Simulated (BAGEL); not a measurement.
# triplet BGeH4F at 3 levels

Wanted: a comparison of 3 runs (ROHF/6-31G*, ROHF/aug-cc-pVDZ, UHF/aug-cc-pVDZ) of triplet BGeH4F. 

Program for the calculation: BAGEL 1.2.2.

3 further runs of the same task are left out: 3 that didn't finish. Runs told in other sessions of the task aren't counted.

**1. The system as given**

BGeH4F has 7 atoms, charge 0, and is taken as a triplet. As SMILES of the parent species, `F[BH][GeH3]`. The coordinates come from a PBE0-D4/def2-TZVP relaxation. That shape belongs to the parent species and isn't relaxed for this state.

Bond lengths: F1–B2 1.319 Å, B2–Ge3 2.082 Å, B2–H4 1.201 Å, Ge3–H5 1.537 Å, Ge3–H6 1.540 Å, Ge3–H7 1.539 Å. Angles: F1–B2–Ge3 118.7°, F1–B2–H4 116.5°, Ge3–B2–H4 124.8°, B2–Ge3–H5 111.8°, B2–Ge3–H6 110.3°, B2–Ge3–H7 110.6°, H5–Ge3–H6 108.2°, H5–Ge3–H7 108.3°, H6–Ge3–H7 107.4°.

**2. The energy at ROHF/6-31G(d) (density fitting with qzvpp-jkfit, spherical functions) (run 1)**

input.json

```json
{ "bagel": [

{
  "title": "molecule",
  "basis": "6-31gs.json",
  "df_basis": "qzvpp-jkfit",
  "angstrom": "true",
  "geometry": [
    { "atom": "F", "xyz": [      -1.549700,      -1.445000,       0.521700 ] },
    { "atom": "B", "xyz": [      -0.299200,      -1.192600,       0.184900 ] },
    { "atom": "Ge", "xyz": [       0.266500,       0.782900,      -0.150800 ] },
    { "atom": "H", "xyz": [       0.433700,      -2.140500,       0.098300 ] },
    { "atom": "H", "xyz": [       1.736600,       0.890400,      -0.586300 ] },
    { "atom": "H", "xyz": [       0.083100,       1.616800,       1.130500 ] },
    { "atom": "H", "xyz": [      -0.609900,       1.420000,      -1.244100 ] }
  ]
},

{
  "title": "rohf",
  "nopen": 2
},

{
  "title": "print",
  "file": "orbitals.molden",
  "orbitals": "true"
}

]}
```

The basis set 6-31G* is read from a file made from the Basis Set Exchange's data (not shown).

On the command line:

```bash
$ BAGEL_NUM_THREADS=1 BAGEL input.json > input.out
```

Log:

```text
* using 1 threads per process

  ===============================================================
  ===============================================================

  *** Geometry ***

  { "atom" : "F", "xyz" : [     -2.928509,     -2.730654,      0.985870 ] },
  { "atom" : "B", "xyz" : [     -0.565406,     -2.253687,      0.349410 ] },
  { "atom" : "Ge", "xyz" : [      0.503612,      1.479467,     -0.284971 ] },
  { "atom" : "H", "xyz" : [      0.819574,     -4.044959,      0.185760 ] },
  { "atom" : "H", "xyz" : [      3.281698,      1.682612,     -1.107946 ] },
  { "atom" : "H", "xyz" : [      0.157036,      3.055309,      2.136335 ] },
  { "atom" : "H", "xyz" : [     -1.152544,      2.683411,     -2.351008 ] },

  Number of auxiliary basis functions:      490

  Since a DF basis is specified, we compute 2- and 3-index integrals:
    o Being stored without compression. Storage requirement is 0.018 GB

  Number of basis functions:       68
  Number of electrons      :       50

    * METHOD: MOLECULE                             0.25

  *** Open-shell HF ***

  === Nuclear Repulsion ===
   161.1065926368

      * DIIS with orbital gradients will be used.

  === ROHF iteration (6-31gs.json) ===
      0      -2201.25588102          0.03446990           0.12
      1      -2201.34016271          0.02255116           0.11
      2      -2201.36647392          0.01431213           0.11
      3      -2201.38341914          0.00183392           0.11
      4      -2201.38452656          0.00082217           0.11
      5      -2201.38495272          0.00045014           0.11
      6      -2201.38509188          0.00017665           0.11
      7      -2201.38514029          0.00005884           0.11
      8      -2201.38515469          0.00001839           0.11
      9      -2201.38515499          0.00000751           0.11
     10      -2201.38515543          0.00000341           0.11
     11      -2201.38515537          0.00000149           0.11
     12      -2201.38515536          0.00000074           0.11
     13      -2201.38515537          0.00000035           0.11
     14      -2201.38515540          0.00000014           0.11
     15      -2201.38515543          0.00000006           0.11
     16      -2201.38515544          0.00000003           0.12
     17      -2201.38515544          0.00000001           0.11
     18      -2201.38515544          0.00000000           0.11
    * SCF iteration converged.

    * S^2 (ROHF) is 2.0000

    * Permanent dipole moment:
           (   -0.623674,    -0.893591,     0.247254) a.u.

    * METHOD: ROHF                                 2.33

    * METHOD: PRINT                                0.01

  ===============================================================
```

Run time: 2.7 s. Hardware: 1 thread of Arm Neoverse V1, shared host; peak memory 0.1 GiB.

**3. A single-point energy at ROHF/aug-cc-pVDZ (density fitting with qzvpp-jkfit) (run 2)**

input.json

```json
{ "bagel" : [

{
  "title" : "molecule",
  "basis" : "aug-cc-pvdz.json",
  "df_basis" : "qzvpp-jkfit",
  "angstrom" : true,
  "geometry" : [
    { "atom" : "F", "xyz" : [   -1.549700,   -1.445000,    0.521700 ] },
    { "atom" : "B", "xyz" : [   -0.299200,   -1.192600,    0.184900 ] },
    { "atom" : "Ge", "xyz" : [    0.266500,    0.782900,   -0.150800 ] },
    { "atom" : "H", "xyz" : [    0.433700,   -2.140500,    0.098300 ] },
    { "atom" : "H", "xyz" : [    1.736600,    0.890400,   -0.586300 ] },
    { "atom" : "H", "xyz" : [    0.083100,    1.616800,    1.130500 ] },
    { "atom" : "H", "xyz" : [   -0.609900,    1.420000,   -1.244100 ] }
  ]
},
{ "title" : "rohf", "nopen" : 2 },
{ "title" : "print", "file" : "orbitals.molden", "orbitals" : true }

]}
```

The basis set aug-cc-pVDZ is read from a file made from the Basis Set Exchange's data (not shown).

On the command line:

```bash
$ BAGEL_NUM_THREADS=1 BAGEL input.json > input.out
```

Log:

```text
* using 1 threads per process

  ===============================================================
  ===============================================================

  *** Geometry ***

  { "atom" : "F", "xyz" : [     -2.928509,     -2.730654,      0.985870 ] },
  { "atom" : "B", "xyz" : [     -0.565406,     -2.253687,      0.349410 ] },
  { "atom" : "Ge", "xyz" : [      0.503612,      1.479467,     -0.284971 ] },
  { "atom" : "H", "xyz" : [      0.819574,     -4.044959,      0.185760 ] },
  { "atom" : "H", "xyz" : [      3.281698,      1.682612,     -1.107946 ] },
  { "atom" : "H", "xyz" : [      0.157036,      3.055309,      2.136335 ] },
  { "atom" : "H", "xyz" : [     -1.152544,      2.683411,     -2.351008 ] },

  Number of auxiliary basis functions:      490

  Since a DF basis is specified, we compute 2- and 3-index integrals:
    o Being stored without compression. Storage requirement is 0.055 GB

  Number of basis functions:      118
  Number of electrons      :       50

    * METHOD: MOLECULE                             0.32

  *** Open-shell HF ***

  === Nuclear Repulsion ===
   161.1065926368

      * DIIS with orbital gradients will be used.

  === ROHF iteration (aug-cc-pvdz.json) ===
      0      -2201.27248344          0.03813137           0.23
      1      -2201.49497963          0.02739492           0.23
      2      -2201.60007416          0.01459084           0.22
      3      -2201.66259756          0.00333349           0.22
      4      -2201.66706760          0.00166260           0.22
      5      -2201.66921153          0.00078246           0.23
      6      -2201.66986777          0.00032250           0.22
      7      -2201.67005181          0.00015237           0.23
      8      -2201.67009930          0.00005712           0.22
      9      -2201.67011260          0.00001789           0.23
     10      -2201.67011699          0.00000628           0.21
     11      -2201.67011798          0.00000260           0.22
     12      -2201.67011823          0.00000087           0.22
     13      -2201.67011831          0.00000035           0.24
     14      -2201.67011835          0.00000019           0.23
     15      -2201.67011836          0.00000012           0.24
     16      -2201.67011836          0.00000005           0.22
     17      -2201.67011837          0.00000003           0.23
     18      -2201.67011837          0.00000001           0.22
     19      -2201.67011837          0.00000001           0.23
    * SCF iteration converged.

    * S^2 (ROHF) is 2.0000

    * Permanent dipole moment:
           (   -0.542035,    -0.867091,     0.221739) a.u.

    * METHOD: ROHF                                 4.83

    * METHOD: PRINT                                0.04

  ===============================================================
```

Wall time 5.4 s (1 thread of Arm Neoverse V1, shared host); peak memory 0.17 GiB.

**4. A single-point energy at UHF/aug-cc-pVDZ (density fitting with qzvpp-jkfit) (run 3)**

input.json

```json
{ "bagel": [

{
  "title": "molecule",
  "basis": "aug-cc-pvdz.json",
  "df_basis": "qzvpp-jkfit",
  "angstrom": true,
  "geometry": [
    { "atom": "F", "xyz": [      -1.549700,      -1.445000,       0.521700 ] },
    { "atom": "B", "xyz": [      -0.299200,      -1.192600,       0.184900 ] },
    { "atom": "Ge", "xyz": [       0.266500,       0.782900,      -0.150800 ] },
    { "atom": "H", "xyz": [       0.433700,      -2.140500,       0.098300 ] },
    { "atom": "H", "xyz": [       1.736600,       0.890400,      -0.586300 ] },
    { "atom": "H", "xyz": [       0.083100,       1.616800,       1.130500 ] },
    { "atom": "H", "xyz": [      -0.609900,       1.420000,      -1.244100 ] }
  ]
},

{
  "title": "uhf",
  "nopen": 2
},

{
  "title": "print",
  "file": "orbitals.molden",
  "orbitals": true
}

]}
```

The basis set aug-cc-pVDZ is read from a file made from the Basis Set Exchange's data (not shown).

On the command line:

```bash
$ BAGEL_NUM_THREADS=1 BAGEL input.json > input.out
```

Log:

```text
* using 1 threads per process

  ===============================================================
  ===============================================================

  *** Geometry ***

  { "atom" : "F", "xyz" : [     -2.928509,     -2.730654,      0.985870 ] },
  { "atom" : "B", "xyz" : [     -0.565406,     -2.253687,      0.349410 ] },
  { "atom" : "Ge", "xyz" : [      0.503612,      1.479467,     -0.284971 ] },
  { "atom" : "H", "xyz" : [      0.819574,     -4.044959,      0.185760 ] },
  { "atom" : "H", "xyz" : [      3.281698,      1.682612,     -1.107946 ] },
  { "atom" : "H", "xyz" : [      0.157036,      3.055309,      2.136335 ] },
  { "atom" : "H", "xyz" : [     -1.152544,      2.683411,     -2.351008 ] },

  Number of auxiliary basis functions:      490

  Since a DF basis is specified, we compute 2- and 3-index integrals:
    o Being stored without compression. Storage requirement is 0.055 GB

  Number of basis functions:      118
  Number of electrons      :       50

    * METHOD: MOLECULE                             0.32

  *** Open-shell HF ***

  === Nuclear Repulsion ===
   161.1065926368

      * DIIS with orbital gradients will be used.

  === UHF iteration (aug-cc-pvdz.json) ===
      0      -2201.27248344          0.03813137           0.23
      1      -2201.49961206          0.02733125           0.22
      2      -2201.60502431          0.01458323           0.22
      3      -2201.66682936          0.00314972           0.22
      4      -2201.67109790          0.00149289           0.22
      5      -2201.67292763          0.00069714           0.21
      6      -2201.67355259          0.00028529           0.22
      7      -2201.67370941          0.00013829           0.22
      8      -2201.67375357          0.00006951           0.23
      9      -2201.67376387          0.00002174           0.23
     10      -2201.67376480          0.00000830           0.23
     11      -2201.67376502          0.00000494           0.23
     12      -2201.67376514          0.00000266           0.23
     13      -2201.67376517          0.00000120           0.23
     14      -2201.67376517          0.00000050           0.22
     15      -2201.67376518          0.00000022           0.23
     16      -2201.67376518          0.00000010           0.22
     17      -2201.67376518          0.00000005           0.21
     18      -2201.67376518          0.00000003           0.21
     19      -2201.67376518          0.00000002           0.22
     20      -2201.67376518          0.00000001           0.22
     21      -2201.67376518          0.00000000           0.22
    * SCF iteration converged.

    * S^2 (UHF) is 2.0114

    * Permanent dipole moment:
           (   -0.537257,    -0.865543,     0.219775) a.u.

    * METHOD: UHF                                  5.19

    * METHOD: PRINT                                0.04

  ===============================================================
```

Wall time 5.7 s (1 thread of Arm Neoverse V1, shared host); peak memory 0.17 GiB.

**5. The series**

```
run                                                                level   energy (Eh)  dipole moment (D)   ⟨S²⟩  wall time
  1  ROHF/6-31G* (density fitting with qzvpp-jkfit, spherical functions)  -2201.385155               2.84  2.000      2.7 s
  2                  ROHF/aug-cc-pVDZ (density fitting with qzvpp-jkfit)  -2201.670118               2.66  2.000      5.4 s
  3                   UHF/aug-cc-pVDZ (density fitting with qzvpp-jkfit)  -2201.673765               2.65  2.011      5.7 s
```

**6. Outcome**

| quantity | value |
| --- | --- |
| run 3: total energy | -2201.67377 Eh |
| run 3: dipole moment | 2.65 D |
| run 3: ⟨S²⟩ | 2.011 |

**Reading.** The dipole moment (its size) runs from 2.65 D (UHF/aug-cc-pVDZ) to 2.84 D (ROHF/6-31G*). The two ends differ in method and basis. All runs together took 14 s, the longest 5.7 s.
